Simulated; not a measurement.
# BTe: one candidate of a structure search, part 3 of 3

Where does this trial cell of BTe go when cell and atoms are let free?

DFT PBE, scalar-relativistic, plane waves, PAW.

## Step 4: Final relaxation

The end of the coarse run is made exact in the group found at a tolerance of 0.06 Å and reduced to its primitive cell.

Contents of input.yaml:

```yaml
crystal:
  lattice:
    - [3.4841352862, 0.0, 0.0]
    - [-1.7420676431, 3.0173496681, 0.0]
    - [0.0, 0.0, 3.2719276008]
  atoms:
    - { symbol: B, position: [0.3333333333, 0.6666666667, 0.5] }
    - { symbol: Te, position: [0.6666666667, 0.3333333333, 0.0] }
basis:
  ecutwfc: 420
kpoints:
  mp_grid: { grid: [18, 18, 18] }
hamiltonian:
  xc: pbe
scf:
  occupations: { method: gaussian, width: 0.1 }
output:
  forces: true
  stress: true
  eigenvalues: true
relax:
  adjacent_minimum: "off"
  f_tol: 0.01
  max_steps: 80
  cell: { stress_tol: 0.05 }
```

On the command line:

```bash
$ dft run input.yaml --threads 1 --pin off --max-ram 2560MiB --backend cpu --events-out ev --progress --plain --runs-dir out
```

The log of the run:

```text
Warning: RAYON_NUM_THREADS=1 ignored (pool sized by the plan → 1); use --threads N
Engine: dft, x86_64-unknown-linux-gnu
Pseudopotentials: kind: paw
Pseudopotential: B, paw, valence charge 3, recommended cutoff 420 eV (normal), B.paw
Pseudopotential: Te, paw, valence charge 16, recommended cutoff 420 eV (normal), Te.paw
Functional definition: PBE
  parameter kappa = 0.804
  parameter beta = 0.06672455060314922
  exchange = pbe_x(kappa = kappa, mu = beta*pi^2/3)
  correlation = pbe_c(beta = beta)
Crystal: 2 atoms, lattice volume = 34.397 Å³
Basis set: ecut = 420 eV, 665 PW (Γ), exchange–correlation on 48×48×48 points (8 copies of the dense FFT grid, shifted against one another)
Bands: 14, of which v1, the nominal top of the filled ones, is band 10 counted from 1 (9 counted from 0)
Symmetry: 12 space group operations
Space group: P-6m2 (ITA 187), of the structure as read, at distance tolerance 3.3e-5 Å
k-points: 370 of 5832 (time reversal used)
Non-local potential: B, projectors of the file, l = 0: 2, l = 1: 2, l = 2: 1
Non-local potential: Te, projectors of the file, l = 0: 2, l = 1: 2, l = 2: 2, l = 3: 2
PAW form: soft (Blöchl's): semilocal exchange-correlation on the pseudo side does not see the compensation charge
PAW one-centre angular grid: B, 110 points (default); XC on 64 Gauss nodes
PAW one-centre angular grid: Te, 590 points (default); XC on 64 Gauss nodes
Initial density: superposition of atomic densities (neutral atoms: chi_scale 0, normalization atom), corrected by the library's trained network
Initial wavefunctions: pseudopotential atomic-orbital guess
Functional: x = pbe(κ = 0.804, μ = 0.2195149727645171), c = pbe(β = 0.06672455060314922)
SCF iter   1: F=—  HF=-7133.268756 eV  |F-HF|=—  |Δ(HF+E_count)|=         —  Δρ=4.14e-3  dr2=6.65e-3  ethr=1.77e-3  ⟨swp⟩=5.0  Hψ=29314  notcnv=0
preconditioner: auto → none  [metal: Δε(μ)=0.010 eV  Ē_g=10.669 eV  σ=0.100 eV  W_gap=0.06  n_scr=8 (ndim 8)  ℏωp=19.0 eV  f_vac=0.000  D(μ)=0.74/eV (n_scr^D=2)  sad-step TF]
SCF iter   2: F=—  HF=-7133.268364 eV  |F-HF|=—  |Δ(HF+E_count)|=   3.92e-4  Δρ=2.80e-3  dr2=3.46e-3  ethr=3.50e-5  ⟨swp⟩=1.2  Hψ=8241  notcnv=0
SCF iter   3: F=—  HF=-7133.268069 eV  |F-HF|=—  |Δ(HF+E_count)|=   2.94e-4  Δρ=7.60e-4  dr2=3.71e-4  ethr=1.82e-5  ⟨swp⟩=1.9  Hψ=6584  notcnv=0
SCF iter   4: F=—  HF=-7133.267950 eV  |F-HF|=—  |Δ(HF+E_count)|=   1.20e-4  Δρ=3.19e-4  dr2=3.29e-5  ethr=1.95e-6  ⟨swp⟩=2.1  Hψ=7789  notcnv=0
SCF iter   5: F=—  HF=-7133.267965 eV  |F-HF|=—  |Δ(HF+E_count)|=   1.54e-5  Δρ=7.55e-5  dr2=2.41e-6  ethr=1.73e-7  ⟨swp⟩=2.0  Hψ=8543  notcnv=0
SCF iter   6: F=-7133.267963 eV  HF=-7133.267964 eV  |F-HF|=1.54e-7  |Δ(HF+E_count)|=   1.58e-6  Δρ=1.53e-5  dr2=9.81e-8  ethr=5.26e-10  ⟨swp⟩=5.6  Hψ=28304  notcnv=0
SCF 1 converged in 6 iterations: F = -7133.267963 eV  dr2 = 9.81e-8
relax step   1: F+E_penalty+E_count = -7133.26796335 eV  Δ(F+E_penalty+E_count) = +0.000e0 eV  max|allowed force component| = 0.000e0 eV/Å  Δτ_max = 0.0000 Å  P = -0.663 GPa  Ω = 34.397 Å³  (6 SCF iters, dr2 threshold 1.00e-7 eV, accepted)
Crystal: 2 atoms, lattice volume = 33.544 Å³
Basis set: ecut = 420 eV, 635 PW (Γ), exchange–correlation on 48×48×48 points (8 copies of the dense FFT grid, shifted against one another)
Initial density: handed on by an earlier stage of this run
Initial wavefunctions: those handed on with the density
iter 1 solved again at ethr=8.12e-6 eV; its pass at ethr=3.10e-3 eV (dr2=1.54e-3 eV) is discarded
SCF iter   1: F=—  HF=-7133.222801 eV  |F-HF|=—  |Δ(HF+E_count)|=         —  Δρ=2.24e-3  dr2=1.52e-3  ethr=8.12e-6  ⟨swp⟩=2.0  Hψ=38927  notcnv=0
preconditioner: auto → none  [metal: Δε(μ)=0.011 eV  Ē_g=10.753 eV  σ=0.100 eV  W_gap=0.06  n_scr=8 (ndim 8)  ℏωp=19.2 eV  f_vac=0.000  D(μ)=0.74/eV (n_scr^D=2)]
SCF iter   2: F=—  HF=-7133.222724 eV  |F-HF|=—  |Δ(HF+E_count)|=   7.76e-5  Δρ=1.11e-3  dr2=3.05e-4  ethr=7.98e-6  ⟨swp⟩=1.0  Hψ=5180  notcnv=0
SCF iter   3: F=—  HF=-7133.222752 eV  |F-HF|=—  |Δ(HF+E_count)|=   2.85e-5  Δρ=9.58e-5  dr2=1.57e-6  ethr=1.60e-6  ⟨swp⟩=2.0  Hψ=6176  notcnv=0
SCF iter   4: F=—  HF=-7133.222750 eV  |F-HF|=—  |Δ(HF+E_count)|=   2.47e-6  Δρ=2.19e-5  dr2=7.57e-8  ethr=8.25e-9  ⟨swp⟩=2.5  Hψ=8449  notcnv=0
iter 5 did not close the SCF: its close was put off for the readings that it lacked (scf_convergence_deferred on its scf_iter line)
SCF iter   5: F=-7133.222750 eV  HF=-7133.222750 eV  |F-HF|=2.38e-9  |Δ(HF+E_count)|=   5.38e-8  Δρ=2.43e-6  dr2=3.28e-9  ethr=3.98e-10  ⟨swp⟩=2.0  Hψ=6837  notcnv=0
SCF iter   6: F=-7133.222750 eV  HF=-7133.222750 eV  |F-HF|=6.37e-12  |Δ(HF+E_count)|=  9.48e-10  Δρ=4.54e-7  dr2=3.30e-11  ethr=1.73e-11  ⟨swp⟩=2.1  Hψ=16894  notcnv=0
the search or the solves at the SCF's close seem to have found levels that the self-consistency loop had missed (the run counts 1). By its estimate they hold under 1e-12 electrons; where the run keeps them, the occupations were computed again with them
SCF 2 converged in 6 iterations: F = -7133.222750 eV  dr2 = 3.30e-11
relax step   2: F+E_penalty+E_count = -7133.22274982 eV  Δ(F+E_penalty+E_count) = +4.521e-2 eV  max|allowed force component| = 1.596e-16 eV/Å  Δτ_max = 0.0000 Å  P = +0.450 GPa  Ω = 33.544 Å³  energy of the carried Pulay correction = +4.030e-4 eV  (6 SCF iters, dr2 threshold 2.00e-7 eV, rejected (line search))
Crystal: 2 atoms, lattice volume = 34.099 Å³
iter 1 solved again at ethr=3.70e-6 eV; its pass at ethr=3.10e-3 eV (dr2=7.03e-4 eV) is discarded
SCF iter   1: F=—  HF=-7133.273185 eV  |F-HF|=—  |Δ(HF+E_count)|=         —  Δρ=1.60e-3  dr2=6.96e-4  ethr=3.70e-6  ⟨swp⟩=2.0  Hψ=39073  notcnv=0
preconditioner: auto → none  [metal: Δε(μ)=0.007 eV  Ē_g=10.707 eV  σ=0.100 eV  W_gap=0.04  n_scr=8 (ndim 8)  ℏωp=19.1 eV  f_vac=0.000  D(μ)=0.72/eV (n_scr^D=2)]
SCF iter   2: F=—  HF=-7133.273171 eV  |F-HF|=—  |Δ(HF+E_count)|=   1.41e-5  Δρ=7.95e-4  dr2=1.45e-4  ethr=3.66e-6  ⟨swp⟩=1.0  Hψ=5180  notcnv=0
SCF iter   3: F=—  HF=-7133.273194 eV  |F-HF|=—  |Δ(HF+E_count)|=   2.39e-5  Δρ=7.41e-5  dr2=1.04e-6  ethr=7.65e-7  ⟨swp⟩=2.2  Hψ=6527  notcnv=0
SCF iter   4: F=—  HF=-7133.273201 eV  |F-HF|=—  |Δ(HF+E_count)|=   6.11e-6  Δρ=1.10e-5  dr2=1.59e-8  ethr=5.47e-9  ⟨swp⟩=2.5  Hψ=8156  notcnv=0
SCF iter   5: F=—  HF=-7133.273201 eV  |F-HF|=—  |Δ(HF+E_count)|=   1.34e-8  Δρ=2.06e-6  dr2=7.66e-10  ethr=8.38e-11  ⟨swp⟩=2.0  Hψ=6963  notcnv=0
SCF iter   6: F=-7133.273201 eV  HF=-7133.273201 eV  |F-HF|=1.82e-12  |Δ(HF+E_count)|=  4.52e-10  Δρ=2.89e-7  dr2=1.95e-11  ethr=1.00e-12  ⟨swp⟩=5.1  Hψ=25573  notcnv=0
SCF 3 converged in 6 iterations: F = -7133.273201 eV  dr2 = 1.95e-11
relax step   3: F+E_penalty+E_count = -7133.27320058 eV  Δ(F+E_penalty+E_count) = -5.237e-3 eV  max|allowed force component| = 1.573e-16 eV/Å  Δτ_max = 0.0000 Å  P = -0.341 GPa  Ω = 34.099 Å³  energy of the carried Pulay correction = +1.429e-4 eV  (6 SCF iters, accepted)
Crystal: 2 atoms, lattice volume = 33.917 Å³
Basis set: ecut = 420 eV, 659 PW (Γ), exchange–correlation on 48×48×48 points (8 copies of the dense FFT grid, shifted against one another)
iter 1 solved again at ethr=1.06e-6 eV; its pass at ethr=3.10e-3 eV (dr2=2.02e-4 eV) is discarded
SCF iter   1: F=—  HF=-7133.273563 eV  |F-HF|=—  |Δ(HF+E_count)|=         —  Δρ=5.67e-4  dr2=2.08e-4  ethr=1.06e-6  ⟨swp⟩=2.0  Hψ=33142  notcnv=0
preconditioner: auto → none  [metal: Δε(μ)=0.013 eV  Ē_g=10.738 eV  σ=0.100 eV  W_gap=0.07  n_scr=8 (ndim 8)  ℏωp=19.1 eV  f_vac=0.000  D(μ)=0.72/eV (n_scr^D=2)]
SCF iter   2: F=—  HF=-7133.273517 eV  |F-HF|=—  |Δ(HF+E_count)|=   4.63e-5  Δρ=2.43e-4  dr2=3.55e-5  ethr=1.06e-6  ⟨swp⟩=1.0  Hψ=5180  notcnv=0
SCF iter   3: F=—  HF=-7133.273512 eV  |F-HF|=—  |Δ(HF+E_count)|=   4.61e-6  Δρ=2.34e-5  dr2=1.41e-7  ethr=1.87e-7  ⟨swp⟩=1.8  Hψ=5676  notcnv=0
iter 4 did not close the SCF: its close was put off for the readings that it lacked (scf_convergence_deferred on its scf_iter line)
SCF iter   4: F=-7133.273513 eV  HF=-7133.273513 eV  |F-HF|=1.20e-8  |Δ(HF+E_count)|=   1.22e-7  Δρ=6.29e-6  dr2=5.54e-9  ethr=7.44e-10  ⟨swp⟩=2.0  Hψ=6790  notcnv=0
iter 5 did not close the SCF: its close was put off for the readings that it lacked (scf_convergence_deferred on its scf_iter line)
SCF iter   5: F=-7133.273513 eV  HF=-7133.273513 eV  |F-HF|=7.82e-11  |Δ(HF+E_count)|=   1.27e-8  Δρ=7.55e-7  dr2=1.28e-10  ethr=2.92e-11  ⟨swp⟩=2.0  Hψ=6867  notcnv=0
SCF iter   6: F=-7133.273513 eV  HF=-7133.273513 eV  |F-HF|=1.82e-12  |Δ(HF+E_count)|=  1.26e-10  Δρ=8.21e-8  dr2=1.09e-12  ethr=1.00e-12  ⟨swp⟩=1.5  Hψ=16992  notcnv=0
SCF 4 converged in 6 iterations: F = -7133.273513 eV  dr2 = 1.09e-12
relax step   4: F+E_penalty+E_count = -7133.27351263 eV  Δ(F+E_penalty+E_count) = -3.121e-4 eV  max|allowed force component| = 8.095e-17 eV/Å  Δτ_max = 0.0000 Å  P = +0.030 GPa  Ω = 33.917 Å³  energy of the carried Pulay correction = +2.336e-4 eV  (6 SCF iters, dr2 threshold 2.00e-7 eV, accepted)
Initial wavefunctions: pseudopotential atomic-orbital guess (no wavefunctions were taken with the density)
iter 1 solved again at ethr=1.19e-7 eV; its pass at ethr=3.10e-3 eV (dr2=2.26e-5 eV) is discarded
SCF iter   1: F=—  HF=-7133.273289 eV  |F-HF|=—  |Δ(HF+E_count)|=         —  Δρ=3.74e-5  dr2=3.00e-8  ethr=1.19e-7  ⟨swp⟩=3.1  Hψ=42600  notcnv=0
preconditioner: auto → none  [metal: Δε(μ)=0.006 eV  Ē_g=10.740 eV  σ=0.100 eV  W_gap=0.04  n_scr=8 (ndim 8)  ℏωp=19.1 eV  f_vac=0.000  D(μ)=0.72/eV (n_scr^D=2)]
SCF iter   2: F=—  HF=-7133.273295 eV  |F-HF|=—  |Δ(HF+E_count)|=   5.66e-6  Δρ=1.87e-5  dr2=6.94e-9  ethr=1.58e-10  ⟨swp⟩=2.2  Hψ=8720  notcnv=0
SCF iter   3: F=—  HF=-7133.273296 eV  |F-HF|=—  |Δ(HF+E_count)|=   4.38e-7  Δρ=2.44e-6  dr2=1.53e-10  ethr=3.65e-11  ⟨swp⟩=2.1  Hψ=7066  notcnv=0
iter 4 did not close the SCF: its close was put off for the readings that it lacked (scf_convergence_deferred on its scf_iter line)
SCF iter   4: F=-7133.273296 eV  HF=-7133.273296 eV  |F-HF|=1.09e-11  |Δ(HF+E_count)|=   7.04e-9  Δρ=1.96e-7  dr2=4.22e-12  ethr=1.00e-12  ⟨swp⟩=2.6  Hψ=8318  notcnv=0
iter 5 did not close the SCF: its close was put off for the readings that it lacked (scf_convergence_deferred on its scf_iter line)
SCF iter   5: F=-7133.273296 eV  HF=-7133.273296 eV  |F-HF|=4.55e-12  |Δ(HF+E_count)|=  6.37e-12  Δρ=1.17e-8  dr2=5.19e-14  ethr=1.00e-12  ⟨swp⟩=1.0  Hψ=5180  notcnv=0
iter 6 did not close the SCF: its close was put off for the readings that it lacked (scf_convergence_deferred on its scf_iter line)
SCF iter   6: F=-7133.273296 eV  HF=-7133.273296 eV  |F-HF|=1.82e-12  |Δ(HF+E_count)|=  9.09e-13  Δρ=2.94e-9  dr2=8.16e-16  ethr=1.00e-12  ⟨swp⟩=1.0  Hψ=5180  notcnv=0
iter 7 did not close the SCF: its close was put off for the readings that it lacked (scf_convergence_deferred on its scf_iter line)
SCF iter   7: F=-7133.273296 eV  HF=-7133.273296 eV  |F-HF|=2.73e-12  |Δ(HF+E_count)|=    0.00e0  Δρ=6.36e-10  dr2=3.68e-17  ethr=1.00e-12  ⟨swp⟩=1.0  Hψ=5180  notcnv=0
SCF iter   8: F=-7133.273296 eV  HF=-7133.273296 eV  |F-HF|=0.00e0  |Δ(HF+E_count)|=  1.82e-12  Δρ=1.33e-10  dr2=1.37e-18  ethr=1.00e-12  ⟨swp⟩=2.2  Hψ=14770  notcnv=0
SCF 5 converged in 8 iterations: F = -7133.273296 eV  dr2 = 1.37e-18
relax step   5: F+E_penalty+E_count = -7133.27329557 eV  Δ(F+E_penalty+E_count) = +2.171e-4 eV  max|allowed force component| = 1.226e-16 eV/Å  Δτ_max = 0.0000 Å  P = +0.026 GPa  Ω = 33.917 Å³  stress off target by 2.87e-2 GPa  SCF on the basis re-selected at this cell (its energy is not comparable with the rows above)  (8 SCF iters)
basis re-selected at this cell: Δ(F+E_penalty+E_count) = +2.171e-4 eV, ΔP = -0.004 GPa vs the last step (what re-selecting the basis moved, of the pressure what is left beyond the Pulay correction that the steps carried, after the strain that the cell walked since its last selection, with what the two solves' SCF thresholds leave and, on support functions, any second-order correction that the steps lacked; it is no measure of the basis error at this ecutwfc). This SCF's stress stands 2.87e-2 GPa from its target on what of the cell is left free (relax.cell.stress_tol is 5.00e-2 GPa) and its largest allowed force component is 1.23e-16 eV/Å (relax.f_tol is 1.00e-2 eV/Å): within both
SCF converged after 8 iterations
Free energy (F): -7133.273296 eV
Harris-Foulkes:  -7133.273296 eV  (|F-HF|=0.00e0)
Internal energy: -7133.269694 eV  (E = F + TS)
E sigma→0 (E₀):  -7133.271495 eV
Entropy (-TS):   -0.003601 eV (-1.801 meV/atom)
Fermi energy:    12.300373 eV
--- Per-component energies (eV) ---
  E_band       = -199.108175
  E_kinetic    = 222.692983
  E_local      = -1051.880689  (includes V_loc(G=0)·N_el)
  E_nonlocal   = -296.979963
  E_hartree    = 725.154722
  E_xc         = -154.971555
  E_vxc        = -140.535562  (∫ρ·V_xc dr)
  E_paw        = -4740.962520  (= ΣΔE_a)
  E_vpaw       = -382.714212  (= ΣTr[D̂ρ^β])
  E_aug_tail   = -0.000175  (compensation charges beyond the density's cutoff)
  E_ewald      = -1836.322496
  E_smearing   = -0.003601  (= −TS)
  E_closure    = 0.000000  (closes the sum)
  Σ components = -7133.273296   (vs F -7133.273296, Δ=0.00e0)
--- Forces (eV/Å), atoms counted from 1 ---
  atom   1  B     -0.00000000     0.00000000     0.00000000
  atom   2  Te     0.00000000    -0.00000000     0.00000000
  max |Σ_I F_I| component: 1.99e-16 eV/Å
--- Stress (GPa, compression-positive) ---
        0.028656       0.000000       0.000000
        0.000000       0.028656       0.000000
        0.000000       0.000000       0.019305
  P = ⅓ Tr σ = 0.0255 GPa (0.255 kbar)
--- Band table (eV; the first three rows and the last of 370) ---
  k-point 0: bands = ["-25.5411", "-25.5021", "-25.5021", "-25.4803", "-25.4803", "-2.9851", "9.6118", "11.1225", "11.3074", "11.3074", "15.3417", "15.3417", "16.8510", "20.2120"]
  k-point 1: bands = ["-25.5398", "-25.5020", "-25.5020", "-25.4807", "-25.4807", "-2.9469", "9.0203", "11.3468", "11.3468", "11.6176", "15.3493", "15.3493", "17.0233", "20.0751"]
  k-point 2: bands = ["-25.5359", "-25.5019", "-25.5019", "-25.4817", "-25.4817", "-2.8331", "7.9884", "11.4646", "11.4646", "12.3617", "15.3677", "15.3677", "17.5150", "19.8501"]
  k-point 369: bands = ["-25.5013", "-25.5004", "-25.4873", "-25.4858", "-25.4813", "2.0819", "6.0940", "6.2486", "6.9780", "8.4133", "10.3286", "19.2892", "19.6923", "22.9061"]
--- Relaxed structure (4 steps of the walk, 3 accepted, 1 SCFs on fresh bases) ---
  F+E_penalty+E_count = -7133.27329557 eV   max|allowed force component| = 1.226e-16 eV/Å   (the final SCF, on the basis selected at the relaxed cell)
  cell:  # Å, volume = 33.9173 Å³
    - [3.4492870759305245, -1.1004224565897335e-33, 0.0]
    - [-1.7246435379652623, 2.987170232701178, 0.0]
    - [0.0, 0.0, 3.2917933538258866]
  atoms:
    - { symbol: B, position: [0.33333333333333337, 0.6666666666666667, 0.5] }
    - { symbol: Te, position: [0.6666666666666666, 0.33333333333333337, 0.0] }
```

Wall time 73 s (1 thread of Intel Xeon at 2.70GHz, shared host); peak memory 0.53 GiB.

The steps of the relaxation:

| step | energy from step 1 (eV/cell) | largest force component (eV/Å) | pressure (GPa) | volume (Å³) |
| --- | --- | --- | --- | --- |
| 1 | 0.0000 | 0.0000 | -0.66 | 34.40 |
| 2 | 0.0452 | 0.0000 | 0.45 | 33.54 |
| 3 | -0.0052 | 0.0000 | -0.34 | 34.10 |
| 4 | -0.0055 | 0.0000 | 0.03 | 33.92 |
| 5 | -0.0053 | 0.0000 | 0.03 | 33.92 |

Step 1 is the start. Step 5 repeats the geometry before it on a plane-wave basis chosen anew for that cell, so its energy need not be comparable with the rows above. Step 2 was tried and not accepted.

|  | before | after | change |
| --- | --- | --- | --- |
| a (Å) | 3.484 | 3.449 | -1.0 % |
| b (Å) | 3.484 | 3.449 | -1.0 % |
| c (Å) | 3.272 | 3.292 | +0.6 % |
| volume (Å³/atom) | 17.20 | 16.96 | -1.4 % |
| shortest distance (Å) | 2.593 | 2.584 | -0.4 % |
| space group (0.01 Å) | P-6m2 | P-6m2 | same |

Forces and stress were held to the start's 12 operations: a distortion of lower symmetry was not tested.

## Step 5: Variant: ecutwfc 40.4 Ry, lower_state_search off

Contents of input.yaml:

```yaml
crystal:
  lattice:
    - [3.4492870759, 0.0, 0.0]
    - [-1.724643538, 2.9871702327, 0.0]
    - [0.0, 0.0, 3.2917933538]
  atoms:
    - { symbol: B, position: [0.3333333333, 0.6666666667, 0.5] }
    - { symbol: Te, position: [0.6666666667, 0.3333333333, 0.0] }
basis:
  ecutwfc: "40.4 Ry"
kpoints:
  mp_grid: { grid: [18, 18, 18] }
hamiltonian:
  xc: pbe
scf:
  occupations: { method: gaussian, width: 0.1 }
  lower_state_search: "off"
output:
  forces: true
  eigenvalues: true
  stress: true
```

On the command line:

```bash
$ dft run input.yaml --threads 1 --pin off --max-ram 2560MiB --backend cpu --events-out ev --progress --plain --runs-dir out
```

The log of the run (excerpt; [...] marks lines left out):

```text
Warning: RAYON_NUM_THREADS=1 ignored (pool sized by the plan → 1); use --threads N
[...]
[... 4 set-up lines as earlier in the session ...]
[...]
Crystal: 2 atoms, lattice volume = 33.917 Å³
[...]
  atom   2  Te    -0.00000000     0.00000000     0.00000000
[...]
--- Stress (GPa, compression-positive) ---
        0.019263       0.000000       0.000000
        0.000000       0.019263       0.000000
        0.000000       0.000000       0.007383
  P = ⅓ Tr σ = 0.0153 GPa (0.153 kbar)
--- Band table (eV; the first three rows and the last of 370) ---
  k-point 0: bands = ["-25.5429", "-25.5040", "-25.5040", "-25.4822", "-25.4822", "-2.9851", "9.6117", "11.1225", "11.3072", "11.3072", "15.3414", "15.3414", "16.8503", "20.2118"]
[...]
```

It took 17 s on 1 thread of Intel Xeon at 2.70GHz, shared host; peak memory 0.58 GiB.

```
    run     ending  energy change  pressure (GPa)  gap (eV)  force (eV/Å)  cycles  time
 step 4  converged              0             0.0      0.00          0.00       -  73 s
variant  converged  -1.2 meV/atom             0.0      0.00          0.00       6  17 s
```

Changing the cutoff and search for lower states moves the energy by -1.2 meV/atom.

## Step 6: Summary of results

The summary covers parts 1 to 3. Changes of volume or cell count from the first structure of part 1.

| quantity | value |
| --- | --- |
| symmetry at the end (tolerance 0.05 Å) | space group P-6m2 (No. 187) |
| conventional cell | a = 3.449 Å, b = 3.449 Å, c = 3.292 Å, α = 90.00°, β = 90.00°, γ = 120.00° |
| volume | 16.96 Å³/atom |
| energy over the elements | +1.30 eV/atom |
| gap on the mesh | none (metal) |

**Reading.** The symmetry goes from space group Amm2 (No. 38) to space group P-6m2 (No. 187), and the volume per atom shrinks by 23.3 % from the first guess. The formation energy is positive, so the separate elements lie lower. No finished test with a distortion of lower symmetry is shown, so the end may be a saddle point. Spin-orbit coupling is left out for Te.
